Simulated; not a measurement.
# ScFeC2: one candidate structure

Where does ScFeC2 go from the start given, CaFeO2 type (P4/mmm, No. 123)?


Computed with an electronic-structure code (DFT PBE, scalar-relativistic, plane waves, PAW, unless a step's input says otherwise).

**1. The structure to begin with**

It takes space group P4/mmm (No. 123, tetragonal). Conventional cell: a = 3.587 Å, b = 3.587 Å, c = 3.093 Å, α = 90.00°, β = 90.00°, γ = 90.00°. Sc (site symmetry 4/mmm) is surrounded by 4 C at 1.79 Å. Around Fe (site symmetry 4/mmm) lie 8 C at 2.37 Å. C (site symmetry mmm) has 2 Sc at 1.79 Å and 4 Fe at 2.37 Å in its first shell of neighbours.

Coordinates:

```
Sc Fe C
1.0
     3.58745    0.00000    0.00000
     0.00000    3.58745    0.00000
     0.00000    0.00000    3.09281
Sc Fe C
1 1 2
Direct
  0.00000 0.00000 0.00000
  0.50000 0.50000 0.50000
  0.50000 0.00000 0.00000
  0.00000 0.50000 0.00000
```

This is candidate A: CaFeO2 type (P4/mmm, No. 123).

**2. Probe: one point at the start (candidate A)**

Contents of input.yaml:

```yaml
crystal:
  lattice:
    - [3.5874453869, 0.0, 0.0]
    - [0.0, 3.5874453869, 0.0]
    - [0.0, 0.0, 3.0928103765]
  atoms:
    - { symbol: Sc, position: [0.0, 0.0, 0.0] }
    - { symbol: Fe, position: [0.5, 0.5, 0.5], spin: 4.0 }
    - { symbol: C, position: [0.5, 0.0, 0.0] }
    - { symbol: C, position: [0.0, 0.5, 0.0] }
basis:
  ecutwfc: 420
kpoints:
  mp_grid: { grid: [6, 6, 6] }
hamiltonian:
  xc: pbe
scf:
  occupations: { method: gaussian, width: 0.1 }
  lower_state_search: "off"
output:
  forces: true
  stress: true
  eigenvalues: true
  populations: true
magnetization:
  spin_polarized: true
```

The run is started by

```console
$ dft run input.yaml --threads 1 --pin off --max-ram 2560MiB --backend cpu --events-out ev --progress --plain --runs-dir out
```

Output (excerpt; [...] marks lines left out):

```text
[...]
SCF converged after 15 iterations
Magnetization: 2.4644 μB (18.7322 up, 16.2678 down)
Absolute magnetization: 2.8813 μB (∫|ρ↑−ρ↓|, with the PAW one-centre terms)
Spin contamination: 0.2158 ħ² per cell (⟨S²⟩ above its minimum at these occupations)
Per-site moments (μB) at R_I (Å): [(0.007988365775817557, 0.739910611048125), (2.548681468629891, 0.976920720842149), (-0.04125782153880007, 0.739910611048125), (-0.041257821538800206, 0.739910611048125)]
Free energy (F): -7109.286735 eV
[...]
E sigma→0 (E₀):  -7109.280213 eV
Entropy (-TS):   -0.013045 eV (-3.261 meV/atom)
Fermi energy:    14.724511 eV
[...]
--- Forces (eV/Å), atoms counted from 1 ---
  atom   1  Sc    -0.00000000     0.00000000     0.00000000
  atom   2  Fe     0.00000000     0.00000000     0.00000000
  atom   3  C     -0.00000000     0.00000000     0.00000000
  atom   4  C      0.00000000     0.00000000     0.00000000
[...]
--- Stress (GPa, compression-positive) ---
       83.132974       0.000000       0.000000
        0.000000      83.132974       0.000000
        0.000000       0.000000      -9.697714
  P = ⅓ Tr σ = 52.1894 GPa (521.894 kbar)
--- Band table (eV; the first three rows and the last of 80) ---
  k-point 0 ↑: bands = ["-74.1387", "-40.6063", "-39.9588", "-39.9588", "-32.3629", "-11.8883", "-11.8883", "-10.8303", "1.7988", "4.5850", "10.8986", "12.0025", "12.0025", "12.4261", "12.7059", "12.7059", "12.7121", "13.9051", "14.8077", "16.1058", "18.0308", "18.0322", "18.0322", "19.1958"]
[...]
--- Löwdin populations: 4 sites ---
  site symbol       q [e]    m [muB]
     0     Sc     10.8163     0.0084
     1     Fe     15.0390     2.5937
     2      C      4.5116    -0.0676
     3      C      4.5116    -0.0676
  spilling = 0.003475 (of n_electrons = 35.000000)
```

Run time: 5 s. Hardware: 1 thread of Oxide Virtual Turin-like (Zen 5), shared host; peak memory 0.41 GiB.

Per atom:

```csv
atom,moment in the atom's sphere (μB),Löwdin electrons
Sc1,0.01,10.82
Fe2,2.55,15.04
C3,-0.04,4.51
C4,-0.04,4.51
```

From the probe: pressure 52.2 GPa, largest force 0.00 eV/Å, gap on this mesh none (metal). Stress or forces are large, so a loose relaxation on a coarse mesh comes first.

**3. Rough relaxation on the coarse mesh (candidate A)**

input.yaml: that of step 2 with these lines changed.

```diff
@@ -7,3 +7,3 @@
     - { symbol: Sc, position: [0.0, 0.0, 0.0] }
-    - { symbol: Fe, position: [0.5, 0.5, 0.5], spin: 4.0 }
+    - { symbol: Fe, position: [0.5, 0.5, 0.5], spin: 2.8 }
     - { symbol: C, position: [0.5, 0.0, 0.0] }
@@ -26 +26,6 @@
   spin_polarized: true
+relax:
+  adjacent_minimum: "off"
+  f_tol: 0.04
+  max_steps: 70
+  cell: { stress_tol: 0.4 }
```

The run is started by

```console
$ dft run input.yaml --threads 1 --pin off --max-ram 2560MiB --backend cpu --events-out ev --progress --plain --runs-dir out
```

Output:

```text
Warning: RAYON_NUM_THREADS=1 ignored (pool sized by the plan → 1); use --threads N
Engine: dft, x86_64-unknown-linux-gnu
Pseudopotentials: kind: paw
Pseudopotential: Sc, paw, valence charge 11, recommended cutoff 420 eV (normal), Sc.paw
Pseudopotential: Fe, paw, valence charge 16, recommended cutoff 420 eV (normal), Fe.paw
Pseudopotential: C, paw, valence charge 4, recommended cutoff 420 eV (normal), C.paw
Functional definition: PBE
  parameter kappa = 0.804
  parameter beta = 0.06672455060314922
  exchange = pbe_x(kappa = kappa, mu = beta*pi^2/3)
  correlation = pbe_c(beta = beta)
Crystal: 4 atoms, lattice volume = 39.804 Å³
Basis set: ecut = 420 eV, 767 PW (Γ), exchange–correlation on 48×48×48 points (8 copies of the dense FFT grid, shifted against one another)
Bands: 23, of which v1, the nominal top of the filled ones, is band 18 counted from 1 (17 counted from 0)
Symmetry: 16 space group operations
Space group: P4/mmm (ITA 123), of the structure as read, at distance tolerance 3.4e-5 Å
Magnetic group: BNS 123.339 (UNI 999), of the structure as read, at distance tolerance 3.4e-5 Å
k-points: 40 of 216
Non-local potential: Sc, projectors of the file, l = 0: 3, l = 1: 2, l = 2: 3, l = 3: 1
Non-local potential: Fe, projectors of the file, l = 0: 3, l = 1: 2, l = 2: 3, l = 3: 1
Non-local potential: C, projectors of the file, l = 0: 2, l = 1: 2, l = 2: 1
PAW form: soft (Blöchl's): semilocal exchange-correlation on the pseudo side does not see the compensation charge
PAW one-centre angular grid: Sc, 590 points (default); XC on 64 Gauss nodes
PAW one-centre angular grid: Fe, 590 points (default); XC on 64 Gauss nodes
PAW one-centre angular grid: C, 110 points (default); XC on 64 Gauss nodes
Initial density: superposition of atomic densities (chi_scale 0.1, normalization cell, long waves kept (reshape's long-wave potential 0.00 eV rms))
Starting moments: Σ|m| = 2.8 μB on 1 of 4 sites
Initial wavefunctions: pseudopotential atomic-orbital guess
Functional: x = pbe(κ = 0.804, μ = 0.2195149727645171), c = pbe(β = 0.06672455060314922)
SCF iter   1: F=—  HF=-7114.554396 eV  |F-HF|=—  |Δ(HF+E_count)|=         —  Δρ=2.01e-1 (↑2.01e-1 ↓1.76e-1)  dr2=7.48e1  dr2_m=2.43e-1  M=2.244 μB ∫|m|=2.816 μB  β_m=0.30  ethr=3.10e-3  ⟨swp⟩=3.5  Hψ=6495  notcnv=0
preconditioner: auto → Kerker (q_TF=auto, 2.670 Å⁻¹)  [metal: Δε(μ)=0.020 eV  Ē_g=6.991 eV  σ=0.100 eV  W_gap=0.11  n_scr=10 (ndim 8)  ℏωp=25.7 eV  f_vac=0.000  D(μ)=3.22/eV (n_scr^D=30)]
spin=Collinear: Kerker preconditioning applied to the charge; magnetization (m = ρ↑ − ρ↓) channel mixes plain (no charge-response kernel on spin).
SCF iter   2: F=—  HF=-7113.742771 eV  |F-HF|=—  |Δ(HF+E_count)|=   8.12e-1  Δρ=2.87e-1 (↑1.17e-1 ↓2.87e-1)  dr2=5.51e1  dr2_m=2.94e0  M=1.063 μB ∫|m|=1.129 μB  β_m=0.30  ethr=3.10e-3  ⟨swp⟩=4.0  Hψ=5400  notcnv=0  defer=64
SCF iter   3: F=—  HF=-7109.712034 eV  |F-HF|=—  |Δ(HF+E_count)|=    4.03e0  Δρ=6.69e-2 (↑2.91e-2 ↓6.69e-2)  dr2=3.40e0  dr2_m=4.88e-1  M=2.414 μB ∫|m|=2.724 μB  β_m=1.00  ethr=3.10e-3  ⟨swp⟩=3.0  Hψ=4674  notcnv=0  defer=71
SCF iter   4: F=—  HF=-7109.171162 eV  |F-HF|=—  |Δ(HF+E_count)|=   5.41e-1  Δρ=1.35e-2 (↑1.17e-2 ↓1.35e-2)  dr2=2.29e-1  dr2_m=9.19e-3  M=2.314 μB ∫|m|=2.672 μB  β_m=0.30  ethr=3.10e-3  ⟨swp⟩=3.0  Hψ=3636  notcnv=0  defer=54
SCF iter   5: F=—  HF=-7109.236585 eV  |F-HF|=—  |Δ(HF+E_count)|=   6.54e-2  Δρ=2.51e-2 (↑8.36e-3 ↓2.51e-2)  dr2=4.08e-1  dr2_m=5.00e-2  M=2.182 μB ∫|m|=2.534 μB  β_m=0.30  ethr=6.53e-4  ⟨swp⟩=2.2  Hψ=3229  notcnv=0  defer=52
Mixer restart at iter 5: flushing history
spin-set hold released at iteration 5 (site moments contracting): the magnetisation degrees of freedom join the quasi-Newton model from the next iteration; the mixer history was flushed
SCF iter   6: F=—  HF=-7109.254054 eV  |F-HF|=—  |Δ(HF+E_count)|=   1.75e-2  Δρ=8.83e-3 (↑8.83e-3 ↓8.23e-3)  dr2=6.20e-2  dr2_m=2.09e-3  M=2.299 μB ∫|m|=2.676 μB  β_m=0.30  ethr=6.53e-4  ⟨swp⟩=2.1  Hψ=2597  notcnv=0  defer=53
SCF iter   7: F=—  HF=-7109.262491 eV  |F-HF|=—  |Δ(HF+E_count)|=   8.44e-3  Δρ=9.77e-3 (↑5.22e-3 ↓9.77e-3)  dr2=9.41e-2  dr2_m=4.81e-3  M=2.249 μB ∫|m|=2.619 μB  β_m=0.24  ethr=1.77e-4  ⟨swp⟩=2.1  Hψ=2976  notcnv=0  defer=53
SCF iter   8: F=—  HF=-7109.275727 eV  |F-HF|=—  |Δ(HF+E_count)|=   1.32e-2  Δρ=6.18e-3 (↑2.88e-3 ↓6.18e-3)  dr2=8.69e-3  dr2_m=6.14e-3  M=2.332 μB ∫|m|=2.718 μB  β_m=0.16  ethr=1.77e-4  ⟨swp⟩=2.0  Hψ=2095  notcnv=0  defer=53
SCF iter   9: F=—  HF=-7109.279411 eV  |F-HF|=—  |Δ(HF+E_count)|=   3.68e-3  Δρ=3.63e-3 (↑3.47e-3 ↓3.63e-3)  dr2=3.30e-3  dr2_m=3.89e-3  M=2.348 μB ∫|m|=2.736 μB  β_m=0.21  ethr=2.48e-5  ⟨swp⟩=1.6  Hψ=2148  notcnv=0  defer=53
SCF iter  10: F=—  HF=-7109.283633 eV  |F-HF|=—  |Δ(HF+E_count)|=   4.22e-3  Δρ=2.50e-3 (↑2.50e-3 ↓2.09e-3)  dr2=2.41e-3  dr2_m=1.49e-3  M=2.391 μB ∫|m|=2.785 μB  β_m=0.50  ethr=9.42e-6  ⟨swp⟩=1.6  Hψ=2118  notcnv=0  defer=52
SCF iter  11: F=—  HF=-7109.286392 eV  |F-HF|=—  |Δ(HF+E_count)|=   2.76e-3  Δρ=1.67e-3 (↑7.23e-4 ↓1.67e-3)  dr2=6.83e-4  dr2_m=4.62e-4  M=2.473 μB ∫|m|=2.881 μB  β_m=0.75  ethr=6.87e-6  ⟨swp⟩=2.0  Hψ=3049  notcnv=0  defer=52
SCF iter  12: F=—  HF=-7109.286471 eV  |F-HF|=—  |Δ(HF+E_count)|=   7.97e-5  Δρ=3.46e-4 (↑1.50e-4 ↓3.46e-4)  dr2=7.47e-5  dr2_m=9.31e-6  M=2.462 μB ∫|m|=2.870 μB  β_m=0.87  ethr=1.95e-6  ⟨swp⟩=1.5  Hψ=2151  notcnv=0  defer=52
SCF iter  13: F=—  HF=-7109.286734 eV  |F-HF|=—  |Δ(HF+E_count)|=   2.63e-4  Δρ=6.32e-5 (↑5.40e-5 ↓6.32e-5)  dr2=3.15e-6  dr2_m=5.89e-7  M=2.464 μB ∫|m|=2.872 μB  β_m=0.91  ethr=2.13e-7  ⟨swp⟩=2.0  Hψ=2555  notcnv=0  defer=52
SCF iter  14: F=—  HF=-7109.286735 eV  |F-HF|=—  |Δ(HF+E_count)|=   1.07e-6  Δρ=8.31e-5 (↑3.03e-5 ↓8.31e-5)  dr2=5.40e-6  dr2_m=3.10e-7  M=2.464 μB ∫|m|=2.873 μB  β_m=0.91  ethr=9.00e-9  ⟨swp⟩=2.3  Hψ=2771  notcnv=0  defer=52
SCF iter  15: F=—  HF=-7109.286735 eV  |F-HF|=—  |Δ(HF+E_count)|=   1.97e-7  Δρ=3.05e-5 (↑1.10e-5 ↓3.05e-5)  dr2=2.63e-7  dr2_m=1.21e-7  M=2.464 μB ∫|m|=2.873 μB  β_m=0.90  ethr=9.00e-9  ⟨swp⟩=1.9  Hψ=2052  notcnv=0  defer=52
SCF iter  16: F=—  HF=-7109.286735 eV  |F-HF|=—  |Δ(HF+E_count)|=   5.40e-8  Δρ=1.53e-5 (↑2.40e-6 ↓1.53e-5)  dr2=1.05e-7  dr2_m=1.98e-8  M=2.464 μB ∫|m|=2.874 μB  β_m=0.95  ethr=2.86e-10  ⟨swp⟩=7.3  Hψ=6883  notcnv=0
iter 17 did not close the SCF: its close was put off until two iterations running show no level that it waits for move by more than its bar (scf_convergence_deferred on its scf_iter line)
SCF iter  17: F=-7109.286735 eV  HF=-7109.286735 eV  |F-HF|=1.36e-8  |Δ(HF+E_count)|=   4.51e-9  Δρ=6.24e-6 (↑1.84e-6 ↓6.24e-6)  dr2=1.89e-8  dr2_m=3.25e-9  M=2.464 μB ∫|m|=2.874 μB  β_m=0.98  ethr=2.86e-10  ⟨swp⟩=3.2  Hψ=4767  notcnv=0
SCF iter  18: F=-7109.286735 eV  HF=-7109.286735 eV  |F-HF|=1.18e-10  |Δ(HF+E_count)|=   3.42e-9  Δρ=5.54e-7 (↑4.44e-7 ↓5.54e-7)  dr2=8.80e-11  dr2_m=6.99e-11  M=2.464 μB ∫|m|=2.874 μB  ethr=5.40e-11  ⟨swp⟩=2.0  Hψ=5231  notcnv=0
SCF 1 converged in 18 iterations: F = -7109.286735 eV  dr2 = 8.80e-11
relax step   1: F+E_penalty+E_count = -7109.28673523 eV  Δ(F+E_penalty+E_count) = +0.000e0 eV  max|allowed force component| = 7.405e-29 eV/Å  Δτ_max = 0.0000 Å  P = +52.189 GPa  Ω = 39.804 Å³  (18 SCF iters, dr2 threshold 1.00e-7 eV, accepted)
[... from here on, the SCF cycles and remarks between the steps are left out ...]
relax step   2: F+E_penalty+E_count = -7110.91843416 eV  Δ(F+E_penalty+E_count) = -1.632e0 eV  max|allowed force component| = 4.802e-29 eV/Å  Δτ_max = 0.0000 Å  P = +28.513 GPa  Ω = 42.396 Å³  energy of the carried Pulay correction = -4.002e-3 eV  (10 SCF iters, dr2 threshold 4.00e-7 eV, accepted)
relax step   3: F+E_penalty+E_count = -7111.82680334 eV  Δ(F+E_penalty+E_count) = -9.084e-1 eV  max|allowed force component| = 9.959e-30 eV/Å  Δτ_max = 0.0000 Å  P = +11.845 GPa  Ω = 44.860 Å³  energy of the carried Pulay correction = -7.502e-3 eV  (12 SCF iters, dr2 threshold 4.00e-7 eV, accepted)
relax step   4: F+E_penalty+E_count = -7112.15582273 eV  Δ(F+E_penalty+E_count) = -3.290e-1 eV  max|allowed force component| = 2.284e-28 eV/Å  Δτ_max = 0.0000 Å  P = +4.010 GPa  Ω = 45.587 Å³  energy of the carried Pulay correction = -8.042e-3 eV  (13 SCF iters, dr2 threshold 4.00e-7 eV, accepted)
relax step   5: F+E_penalty+E_count = -7112.19389879 eV  Δ(F+E_penalty+E_count) = -3.808e-2 eV  max|allowed force component| = 7.652e-29 eV/Å  Δτ_max = 0.0000 Å  P = +1.297 GPa  Ω = 46.020 Å³  energy of the carried Pulay correction = -8.479e-3 eV  (9 SCF iters, dr2 threshold 4.00e-7 eV, accepted)
relax step   6: F+E_penalty+E_count = -7112.19573615 eV  Δ(F+E_penalty+E_count) = -1.837e-3 eV  max|allowed force component| = 7.928e-29 eV/Å  Δτ_max = 0.0000 Å  P = -0.016 GPa  Ω = 46.342 Å³  energy of the carried Pulay correction = -8.930e-3 eV  (10 SCF iters, dr2 threshold 4.00e-7 eV, accepted)
relax step   7: F+E_penalty+E_count = -7112.31722821 eV  Δ(F+E_penalty+E_count) = -1.215e-1 eV  max|allowed force component| = 7.150e-29 eV/Å  Δτ_max = 0.0000 Å  P = +3.391 GPa  Ω = 46.342 Å³  stress off target by 4.97e0 GPa  SCF on the basis re-selected at this cell (its energy is not comparable with the rows above)  (9 SCF iters)
relax step   8: F+E_penalty+E_count = -7112.33846416 eV  Δ(F+E_penalty+E_count) = -2.124e-2 eV  max|allowed force component| = 1.282e-30 eV/Å  Δτ_max = 0.0000 Å  P = +0.897 GPa  Ω = 47.116 Å³  energy of the carried Pulay correction = -1.471e-3 eV  (11 SCF iters, dr2 threshold 4.00e-7 eV, accepted)
relax step   9: F+E_penalty+E_count = -7112.34172539 eV  Δ(F+E_penalty+E_count) = -3.261e-3 eV  max|allowed force component| = 3.532e-28 eV/Å  Δτ_max = 0.0000 Å  P = -0.179 GPa  Ω = 47.346 Å³  energy of the carried Pulay correction = -2.018e-3 eV  (9 SCF iters, dr2 threshold 4.00e-7 eV, accepted)
relax step  10: F+E_penalty+E_count = -7112.34413200 eV  Δ(F+E_penalty+E_count) = -2.407e-3 eV  max|allowed force component| = 3.706e-28 eV/Å  Δτ_max = 0.0000 Å  P = -0.173 GPa  Ω = 47.346 Å³  stress off target by 2.47e-1 GPa  SCF on the basis re-selected at this cell (its energy is not comparable with the rows above)  (7 SCF iters)
basis re-selected at this cell: Δ(F+E_penalty+E_count) = -2.407e-3 eV, ΔP = +0.006 GPa vs the last step (what re-selecting the basis moved, of the pressure what is left beyond the Pulay correction that the steps carried, after the strain that the cell walked since its last selection, with what the two solves' SCF thresholds leave and, on support functions, any second-order correction that the steps lacked; it is no measure of the basis error at this ecutwfc). This SCF's stress stands 2.47e-1 GPa from its target on what of the cell is left free (relax.cell.stress_tol is 4.00e-1 GPa) and its largest allowed force component is 3.71e-28 eV/Å (relax.f_tol is 4.00e-2 eV/Å): within both
SCF converged after 7 iterations
Magnetization: 2.9434 μB (18.9717 up, 16.0283 down)
Absolute magnetization: 3.6365 μB (∫|ρ↑−ρ↓|, with the PAW one-centre terms)
Spin contamination: 0.4661 ħ² per cell (⟨S²⟩ above its minimum at these occupations)
Per-site moments (μB) at R_I (Å): [(-0.09632460337434341, 0.8741228500898695), (2.9702238279516275, 1.0293908848325628), (0.06541314929919137, 0.8741228500898695), (0.06541314929919101, 0.8741228500898695)]
Free energy (F): -7112.344132 eV
Harris-Foulkes:  -7112.344132 eV  (|F-HF|=1.67e-10)
Internal energy: -7112.330809 eV  (E = F + TS)
E sigma→0 (E₀):  -7112.337471 eV
Entropy (-TS):   -0.013323 eV (-3.331 meV/atom)
Fermi energy:    12.141684 eV
--- Per-component energies (eV) ---
  E_band       = -408.047830
  E_kinetic    = 773.270847
  E_local      = -3561.899427  (includes V_loc(G=0)·N_el)
  E_nonlocal   = 364.059954
  E_hartree    = 1420.262906
  E_xc         = -314.241319
  E_vxc        = -394.594748  (∫ρ·V_xc dr)
  E_paw        = -2520.941394  (= ΣΔE_a)
  E_vpaw       = -429.411332  (= ΣTr[D̂ρ^β])
  E_aug_tail   = 0.000891  (compensation charges beyond the density's cutoff)
  E_ewald      = -3272.843268
  E_smearing   = -0.013323  (= −TS)
  E_closure    = 0.000000  (closes the sum)
  Σ components = -7112.344132   (vs F -7112.344132, Δ=0.00e0)
--- Forces (eV/Å), atoms counted from 1 ---
  atom   1  Sc    -0.00000000    -0.00000000     0.00000000
  atom   2  Fe     0.00000000     0.00000000     0.00000000
  atom   3  C     -0.00000000     0.00000000     0.00000000
  atom   4  C     -0.00000000     0.00000000     0.00000000
  max |Σ_I F_I| component: 4.86e-28 eV/Å
--- Stress (GPa, compression-positive) ---
       -0.246876      -0.000000       0.000000
       -0.000000      -0.246876       0.000000
        0.000000       0.000000      -0.025142
  P = ⅓ Tr σ = -0.1730 GPa (-1.730 kbar)
--- Band table (eV; the first three rows and the last of 80) ---
  k-point 0 ↑: bands = ["-77.1547", "-43.1709", "-43.1709", "-43.1427", "-36.0508", "-14.7615", "-14.7615", "-14.2758", "-0.1695", "1.9207", "8.1255", "8.9288", "8.9288", "8.9549", "9.6264", "9.6264", "9.8816", "12.2559", "12.5567", "12.5567", "14.6830", "14.7387", "15.4813"]
  k-point 1 ↑: bands = ["-77.1514", "-43.1756", "-43.1677", "-43.1677", "-35.9970", "-14.7156", "-14.7156", "-14.6207", "0.2967", "2.3096", "8.3000", "8.3000", "8.4841", "9.0642", "9.6848", "10.4091", "10.4091", "11.8312", "12.8924", "12.8924", "14.1798", "14.5744", "14.8690"]
  k-point 2 ↑: bands = ["-77.1446", "-43.2409", "-43.1614", "-43.1614", "-35.8872", "-15.2746", "-14.6224", "-14.6224", "1.5305", "3.3512", "7.6912", "7.6912", "8.0624", "8.7699", "9.2869", "10.6768", "11.4843", "11.4843", "12.4515", "13.7685", "13.7685", "14.0839", "14.0839"]
  k-point 39 ↓: bands = ["-73.7163", "-39.8949", "-39.8302", "-39.8302", "-35.9440", "-15.8497", "-14.6755", "-14.6755", "4.2161", "4.2161", "7.6962", "7.6962", "8.2022", "9.7788", "10.4953", "11.7327", "12.2461", "12.3031", "12.4843", "12.4843", "13.9836", "15.8011", "15.8011"]
--- Relaxed structure (8 steps of the walk, 8 accepted, 2 SCFs on fresh bases) ---
  F+E_penalty+E_count = -7112.34413200 eV   max|allowed force component| = 3.706e-28 eV/Å   (the final SCF, on the basis selected at the relaxed cell)
  cell:  # Å, volume = 47.3459 Å³
    - [4.238171394375124, -2.023568081491877e-34, 0.0]
    - [-4.047136162983754e-34, 4.238171394375124, 0.0]
    - [0.0, 0.0, 2.6358766217209983]
  atoms:
    - { symbol: Sc, position: [6.600562698301006e-35, 1.4440369247126953e-35, 0.0] }
    - { symbol: Fe, position: [0.5, 0.5, 0.5000000000000001] }
    - { symbol: C, position: [0.5, 1.6249101678353202e-35, 0.0] }
    - { symbol: C, position: [2.0000910797472872e-35, 0.5, 0.0] }
--- Löwdin populations: 4 sites ---
  site symbol       q [e]    m [muB]
     0     Sc     10.4304    -0.2417
     1     Fe     15.0322     3.0007
     2      C      4.6954     0.0946
     3      C      4.6954     0.0946
  spilling = 0.004188 (of n_electrons = 35.000000)
```

It took 39 s on 1 thread of Oxide Virtual Turin-like (Zen 5), shared host; peak memory 0.45 GiB.

The steps of the relaxation:

```csv
step,energy from step 1 (eV/cell),largest force component (eV/Å),pressure (GPa),volume (Å³)
1,0.0000,0.0000,52.19,39.80
2,-1.6317,0.0000,28.51,42.40
3,-2.5401,0.0000,11.85,44.86
4,-2.8691,0.0000,4.01,45.59
5,-2.9072,0.0000,1.30,46.02
6,-2.9090,0.0000,-0.02,46.34
7,-3.0305,0.0000,3.39,46.34
8,-3.0517,0.0000,0.90,47.12
9,-3.0550,0.0000,-0.18,47.35
10,-3.0574,0.0000,-0.17,47.35
```

Step 1 is the start. Steps 7, 10 each repeat the geometry before them on a plane-wave basis chosen anew, so the energy can jump there without any move.

|  | before | after | change |
| --- | --- | --- | --- |
| a (Å) | 3.587 | 4.238 | +18.1 % |
| b (Å) | 3.587 | 4.238 | +18.1 % |
| c (Å) | 3.093 | 2.636 | -14.8 % |
| volume (Å³/atom) | 9.95 | 11.84 | +18.9 % |
| shortest distance (Å) | 1.794 | 2.119 | +18.1 % |
| space group (0.01 Å) | P4/mmm | P4/mmm | same |

Forces and stress were held to the start's 16 operations: a distortion of lower symmetry was not tested.

By site:

```csv
atom,moment in the atom's sphere (μB),Löwdin electrons
Sc1,-0.10,10.43
Fe2,2.97,15.03
C3,0.07,4.70
C4,0.07,4.70
```

(Part 1 of 2 ends here.)
